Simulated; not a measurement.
# CH6Sn: molecular dynamics, part 2 of 2

The plan is to follow the molecule's vibrations and see whether its bonds hold. The start is relaxed first. Runs: 150 steps of 1 fs under a Langevin thermostat at 500 K; 150 steps of 0.5 fs under a Langevin thermostat at 200 K. SMILES of the start: [CH3][SnH3].

RKS B3LYP-D4/def2-SVP.

## Step 9: The trajectory

The trajectory, every 8 steps (energies from step 0):

```
time (fs)  T (K)  potential energy change (meV/atom)
      0.0    175                                 0.0
      4.0    398                               -36.3
      8.0    411                               -43.1
     12.0    362                               -48.4
     16.0    173                               -28.5
     20.0    235                               -29.6
     24.0    273                               -31.9
     28.0    367                               -40.6
     32.0    250                               -21.5
     36.0    306                               -36.0
     40.0    271                               -35.9
     44.0    341                               -39.7
     48.0    203                               -34.1
     52.0    221                               -36.5
     56.0    266                               -47.0
     60.0    171                               -47.2
     64.0    208                               -49.7
     68.0    230                               -51.4
     72.0    202                               -49.7
     75.0    170                               -47.3
```

time (fs), T (K) and a bar:
```
      0.0        175 ##
      3.5        401 ##############################
      6.5        313 ###################
     10.0        340 ######################
     13.0        286 ################
     16.5        188 ####
     19.5        247 ###########
     23.0        258 #############
     26.0        305 ##################
     29.5        381 ###########################
     32.5        264 #############
     36.0        306 ##################
     39.0        288 ################
     42.5        236 ##########
     45.5        255 ############
     49.0        194 #####
     52.0        221 ########
     55.5        275 ###############
     58.5        155 
     62.0        182 ###
     65.0        187 ####
     68.5        238 ##########
     71.5        232 #########
     75.0        170 ##
```

## Step 10: Positions and forces

Positions (Å) and forces (eV/Å):

```xyz
8
time_fs=9.5 T=357 dE=-0.3094
Sn   -0.098   -0.166   -0.100    0.797   -1.030    0.751
H    -0.330   -1.517    0.990   -0.081    0.253   -0.183
C     1.983    0.434    0.134   -0.120   -0.265   -3.355
H     2.627   -0.434   -0.194   -0.468    0.789    0.268
H     2.122    1.304   -0.597    0.129   -0.971    0.924
H     2.229    0.723    1.109    0.404    0.593    1.913
H    -1.158    1.048    0.279   -0.597    0.725    0.199
H    -0.372   -0.739   -1.659   -0.063   -0.094   -0.516
8
time_fs=19.0 T=255 dE=-0.3142
Sn   -0.102   -0.173   -0.102    0.604    0.125   -0.091
H    -0.191   -1.575    0.902   -0.307    0.127    0.030
C     1.978    0.435    0.139    0.670    0.829   -1.250
H     2.754   -0.309   -0.153   -0.610   -0.029    0.090
H     2.265    1.383   -0.416   -0.537   -0.776    0.434
H     2.096    0.643    1.186    0.254    0.198    0.986
H    -1.156    1.166    0.345    0.249   -0.539   -0.156
H    -0.219   -0.685   -1.738   -0.323    0.065   -0.045
8
time_fs=28.0 T=367 dE=-0.3245
Sn   -0.091   -0.178   -0.104    0.556    0.379   -0.766
H    -0.278   -1.567    0.889   -0.140    0.056    0.051
C     1.978    0.504    0.126   -0.559    0.520    2.270
H     2.580   -0.286   -0.265    0.827   -0.663   -0.640
H     2.262    1.494   -0.256   -0.209   -0.085   -0.362
H     2.192    0.536    1.245   -0.207   -0.031   -1.023
H    -1.175    1.131    0.227   -0.022   -0.274    0.006
H    -0.148   -0.663   -1.798   -0.245    0.098    0.464
8
time_fs=37.5 T=274 dE=-0.2629
Sn   -0.071   -0.182   -0.118   -0.289    0.780    0.321
H    -0.341   -1.530    0.911   -0.033    0.013   -0.014
C     1.956    0.540    0.111   -0.002    0.078    1.487
H     2.413   -0.130   -0.577    1.194   -1.088   -0.388
H     2.188    1.508   -0.311   -0.368    0.850   -0.098
H     2.396    0.493    1.161   -0.511   -0.216   -1.191
H    -1.192    1.114    0.168    0.003   -0.238    0.096
H    -0.266   -0.605   -1.758    0.006   -0.179   -0.213
8
time_fs=47.0 T=230 dE=-0.2888
Sn   -0.068   -0.182   -0.136   -0.674   -0.223   -0.433
H    -0.444   -1.448    0.935    0.057   -0.369    0.100
C     1.920    0.564    0.066    1.236   -0.431    0.711
H     2.585   -0.019   -0.582   -0.155   -0.041   -0.561
H     1.873    1.585   -0.307    0.324    0.461    0.043
H     2.494    0.483    1.035   -1.079    0.397   -0.354
H    -1.326    0.964    0.185    0.234    0.117   -0.061
H    -0.247   -0.675   -1.825    0.056    0.089    0.555
8
time_fs=56.0 T=266 dE=-0.3760
Sn   -0.071   -0.186   -0.167   -0.269   -0.402    0.359
H    -0.511   -1.471    0.913    0.211    0.082   -0.001
C     1.935    0.561    0.026    0.128    0.884    1.162
H     2.653    0.046   -0.603    0.184   -0.336   -0.370
H     1.906    1.625   -0.248    0.040    0.022   -0.282
H     2.322    0.573    1.070   -0.254   -0.289   -0.312
H    -1.290    1.004    0.123    0.181    0.052   -0.178
H    -0.106   -0.866   -1.723   -0.221   -0.013   -0.378
8
time_fs=65.5 T=192 dE=-0.4016
Sn   -0.067   -0.186   -0.191    0.329   -0.799   -0.507
H    -0.409   -1.435    0.940   -0.004    0.054    0.184
C     1.978    0.558    0.013   -0.846    0.490   -0.631
H     2.672   -0.023   -0.586    0.211   -0.263   -0.301
H     1.933    1.600   -0.371    0.298   -0.320    0.341
H     2.272    0.503    1.051    0.190    0.219    0.606
H    -1.180    1.087   -0.006   -0.171    0.179   -0.033
H    -0.241   -1.030   -1.734   -0.006    0.440    0.340
8
time_fs=75.0 T=170 dE=-0.3786
Sn   -0.070   -0.185   -0.215   -0.248    0.143    0.612
H    -0.387   -1.323    1.101    0.079    0.370   -0.433
C     1.967    0.552   -0.030    0.428   -0.393    0.194
H     2.669   -0.122   -0.524    0.056   -0.255   -0.477
H     2.134    1.551   -0.426   -0.221    0.375   -0.292
H     2.342    0.556    0.999   -0.407    0.058    0.400
H    -1.173    1.157   -0.144    0.121   -0.132    0.156
H    -0.465   -0.924   -1.705    0.193   -0.166   -0.160
```

On run 2: Against a set 200 K the second half averages 223 K with a spread of 47 K. The bonding pattern survives the run.

## Step 11: Results

The summary covers parts 1 to 2.

| quantity | value |
| --- | --- |
| relaxation of the start | 9 moves, 0.030 eV lower |
| run 1: length | 150 steps of 1 fs |
| run 1: temperature, first and last step | 438 and 237 K |
| run 1: temperature, second half | mean 288 K, from 174 to 426 K |
| run 1: potential energy, second half | +27 meV/atom from this run's first step |
| run 1: bonds formed or broken | 0 |
| run 2: length | 150 steps of 0.5 fs |
| run 2: temperature, first and last step | 175 and 170 K |
| run 2: temperature, second half | mean 223 K, from 139 to 343 K |
| run 2: potential energy, second half | -43 meV/atom from this run's first step |
| run 2: bonds formed or broken | 0 |

**Reading.** Mean temperatures of the second halves: 288 K, 223 K. No bond formed or broke in any run. Averages from a run of 75 fs with 8 atoms are rough. The nuclei move classically, without zero-point motion, which matters most for hydrogen.

Wall-clock times with 8 atoms in the input: B3LYP-D4/def2-SVP relaxation, 14 s; B3LYP-D4/def2-SVP dynamics (2 runs), 2.8 min each. They ran on one thread of AMD EPYC 9R45 (Zen 5). Launch command: `dft run input.yaml --threads 1 --pin off --max-ram 2048MiB --backend cpu --events-out ev --progress --plain --runs-dir out`. The times give a sense of scale, and aren't a controlled comparison. The hosts were shared with other jobs. The program was a development build.
